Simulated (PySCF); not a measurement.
# C2H7ClSn (SMILES [CH3][SnH]([CH3])[Cl]): levels of theory compared

Wanted: a comparison of 6 runs (HF/STO-3G, HF/3-21G, HF/def2-SVP, HF/def2-SVPD, PBE0/def2-SVP, TPSS/def2-SVP) of C2H7ClSn. 

The calculation is run with PySCF 2.14.0.

2 further runs of the same task are left out: 2 set aside as unsound or not needed.

### 1 The structure to begin with

C2H7ClSn: 11 atoms, total charge 0, spin state singlet. As SMILES, `[CH3][SnH]([CH3])[Cl]`. Geometry: relaxed at PBE0-D4/def2-TZVP.

Bond lengths: C1–Sn2 2.130 Å, Sn2–C3 2.130 Å, Sn2–Cl4 2.351 Å, C1–H5 1.090 Å, C1–H6 1.091 Å, C1–H7 1.089 Å, Sn2–H8 1.710 Å, C3–H9 1.090 Å, C3–H10 1.091 Å, C3–H11 1.090 Å. Some angles: C1–Sn2–C3 114.2°, C1–Sn2–Cl4 105.2°, C3–Sn2–Cl4 105.2°, C1–Sn2–H8 113.0°, C3–Sn2–H8 113.0°, Cl4–Sn2–H8 105.1°, Sn2–C1–H5 109.3°, Sn2–C1–H6 110.2°, Sn2–C1–H7 109.5°, Sn2–C3–H9 109.3°.

### 2 Energy and gradient at HF/STO-3G (run 1)

calc.py

```python
from pyscf import gto, scf

mol = gto.M(
    atom='''
C     -1.053500     1.467600    -0.300200
Sn    -0.483400    -0.559100     0.023100
C      1.569900    -0.818300     0.526800
Cl    -0.745900    -1.614200    -2.061200
H     -0.400800     1.910400    -1.052200
H     -0.971600     2.035500     0.627700
H     -2.083300     1.503900    -0.654000
H     -1.540200    -1.390000     1.079500
H      2.190600    -0.342200    -0.231900
H      1.779900    -0.369000     1.498400
H      1.803600    -1.881800     0.564600
''',
    max_memory=1860,
    verbose=3,
    charge=0,
    spin=0,
    basis='sto-3g',
)

hf = scf.RHF(mol)
hf.conv_tol = 1e-10
hf.kernel()
if not hf.converged:
    hf = hf.newton().run(hf.mo_coeff, hf.mo_occ)

etot = hf.e_tot
print(f'total energy: {etot:.8f} hartree')
grad = hf.nuc_grad_method().kernel()
hf.analyze()
```

Started as:

```bash
$ OMP_NUM_THREADS=1 python calc.py
```

The program printed:

```text
converged SCF energy = -6496.88350028872
[... 13 lines left out ...]
MO #4   energy= -145.404036176995  occ= 2
[... 6 lines left out ...]
MO #11  energy= -18.2343355650407  occ= 2
[... 6 lines left out ...]
MO #18  energy= -10.2733181105122  occ= 2
[... 6 lines left out ...]
MO #25  energy= -3.60567099316935  occ= 2
[... 6 lines left out ...]
MO #32  energy= -0.882423139422741 occ= 2
[... 6 lines left out ...]
MO #39  energy= -0.404225144742564 occ= 2
[... 6 lines left out ...]
MO #46  energy= 0.442648927085267  occ= 0
[... 6 lines left out ...]
MO #53  energy= 0.742098374402587  occ= 0
[... 12 lines left out ...]
Dipole moment(X, Y, Z, Debye):  0.48877,  1.77411,  3.35442
```

It took 13 s on 1 thread of Intel Xeon at 2.70GHz, shared host; peak memory 0.13 GiB.

### 3 Energy and gradient at HF/3-21G (run 2)

calc.py

```python
# [CH3][SnH]([CH3])[Cl]
from pyscf import gto, scf

mol = gto.M(
    atom='''
C     -1.053500     1.467600    -0.300200
Sn    -0.483400    -0.559100     0.023100
C      1.569900    -0.818300     0.526800
Cl    -0.745900    -1.614200    -2.061200
H     -0.400800     1.910400    -1.052200
H     -0.971600     2.035500     0.627700
H     -2.083300     1.503900    -0.654000
H     -1.540200    -1.390000     1.079500
H      2.190600    -0.342200    -0.231900
H      1.779900    -0.369000     1.498400
H      1.803600    -1.881800     0.564600
''',
    basis='3-21g',
    verbose=3,
    charge=0,
    max_memory=1860,
)

mf = scf.RHF(mol)
mf.conv_tol = 1e-10
mf.kernel()
if not mf.converged:
    mf = mf.newton().run(mf.mo_coeff, mf.mo_occ)

energy = mf.e_tot
print(f'total energy: {energy:.8f} hartree')
grad = mf.nuc_grad_method().kernel()
mf.analyze()
```

Started as:

```bash
$ OMP_NUM_THREADS=1 python calc.py
```

The program printed:

```text
converged SCF energy = -6533.01725626636
[... 13 lines left out ...]
MO #4   energy= -145.398091664955  occ= 2
[... 8 lines left out ...]
MO #13  energy= -19.1017130135951  occ= 2
[... 8 lines left out ...]
MO #22  energy= -5.57208850503932  occ= 2
[... 8 lines left out ...]
MO #31  energy= -1.05310085038523  occ= 2
[... 8 lines left out ...]
MO #40  energy= -0.45662471077596  occ= 2
[... 8 lines left out ...]
MO #49  energy= 0.289191850649151  occ= 0
[... 8 lines left out ...]
MO #58  energy= 0.801607603244904  occ= 0
[... 8 lines left out ...]
MO #67  energy= 1.09769626525709   occ= 0
[... 8 lines left out ...]
MO #76  energy= 1.96597406857588   occ= 0
[... 12 lines left out ...]
Dipole moment(X, Y, Z, Debye):  0.95412,  2.39869,  3.60487
```

Wall time 9 s (1 thread of Intel Xeon at 2.70GHz, shared host); peak memory 0.15 GiB.

Runs 3 to 5 aren't shown in full; the table further down has their settings and results.

### 4 Energy and forces at TPSS/def2-SVP (core potential) (run 6)

input.py

```python
import pyscf.grad
from pyscf import gto, dft

molecule = gto.M(
    atom='''
C       -1.053500       1.467600      -0.300200
Sn      -0.483400      -0.559100       0.023100
C        1.569900      -0.818300       0.526800
Cl      -0.745900      -1.614200      -2.061200
H       -0.400800       1.910400      -1.052200
H       -0.971600       2.035500       0.627700
H       -2.083300       1.503900      -0.654000
H       -1.540200      -1.390000       1.079500
H        2.190600      -0.342200      -0.231900
H        1.779900      -0.369000       1.498400
H        1.803600      -1.881800       0.564600
''',
    max_memory=1860,
    basis='def2-svp',
    ecp={'Sn': 'def2-svp'},
    spin=0,
    verbose=4,
)

mf = dft.RKS(molecule)
mf.xc = 'tpss'
mf.grids.level = 5
mf.conv_tol = 1e-10
mf.kernel()
if not mf.converged:
    mf = mf.newton().run(mf.mo_coeff, mf.mo_occ)

energy = mf.e_tot
print('E(%s) = %.9f' % ('TPSS', energy))
grad = mf.Gradients().kernel()
mf.analyze()
```

Started as:

```bash
$ OMP_NUM_THREADS=1 python input.py
```

The program printed:

```text
PySCF version 2.14.0

[... 99 lines left out ...]
Total Energy =                        -754.709413913421599
[... 15 lines left out ...]
MO #9   energy= -3.31154625158125  occ= 2
[... 13 lines left out ...]
MO #23  energy= -0.374103506388367 occ= 2
[... 13 lines left out ...]
MO #37  energy= 0.107063980721094  occ= 0
[... 13 lines left out ...]
MO #51  energy= 0.533931964212723  occ= 0
[... 13 lines left out ...]
MO #65  energy= 0.806999976736518  occ= 0
[... 13 lines left out ...]
MO #79  energy= 1.54836509496631   occ= 0
[... 13 lines left out ...]
MO #93  energy= 2.18965412544292   occ= 0
[... 13 lines left out ...]
MO #107 energy= 51.8384821407301   occ= 0
[... 121 lines left out ...]
Dipole moment(X, Y, Z, Debye):  0.90002,  1.86700,  2.30600
```

Run time: 77 s. Hardware: 1 thread of Intel Xeon at 2.70GHz, shared host; peak memory 1.1 GiB.

### 5 The series

```csv
run,level,core potential,integration grid,energy (Eh),dipole moment (D),HOMO energy (eV),LUMO energy (eV),wall time
1,HF/STO-3G,–,–,-6496.883500,3.83,-9.14,8.37,13 s
2,HF/3-21G,–,–,-6533.017256,4.43,-11.07,3.10,9 s
3,HF/def2-SVP (core potential),def2-svp,–,-752.494423,3.39,-10.88,3.32,15 s
4,HF/def2-SVPD (core potential),def2-svp,–,-752.506676,3.50,-10.99,1.73,42 s
5,PBE0/def2-SVP (core potential),def2-svp,5,-754.507424,3.16,-7.89,0.22,52 s
6,TPSS/def2-SVP (core potential),def2-svp,5,-754.709414,3.10,-6.69,-0.54,77 s
```

### 6 Outcome

| quantity | value |
| --- | --- |
| run 6: total energy | -754.70941 Eh |
| run 6: dipole moment | 3.10 D |
| run 6: HOMO energy | -6.69 eV |
| run 6: LUMO energy | -0.54 eV |
| run 6: HOMO–LUMO gap | 6.15 eV |
| run 6: largest force on an atom | 0.592 eV/Å |

What this shows: The dipole moment (its size) runs from 3.10 D (TPSS/def2-SVP) to 4.43 D (HF/3-21G). The two ends differ in method and basis and core potential. The HOMO–LUMO gap runs from 6.15 eV (TPSS/def2-SVP) to 17.51 eV (HF/STO-3G). Totals of different functionals can't be ranked against each other. Some runs of one species differ in core potentials or relativity; totals across that change don't compare. In run 1 the basis is minimal, so the values are rough. In runs 1, 2 relativity is left out where basis or elements ask for it. All runs together took 3.5 min, the longest 77 s.
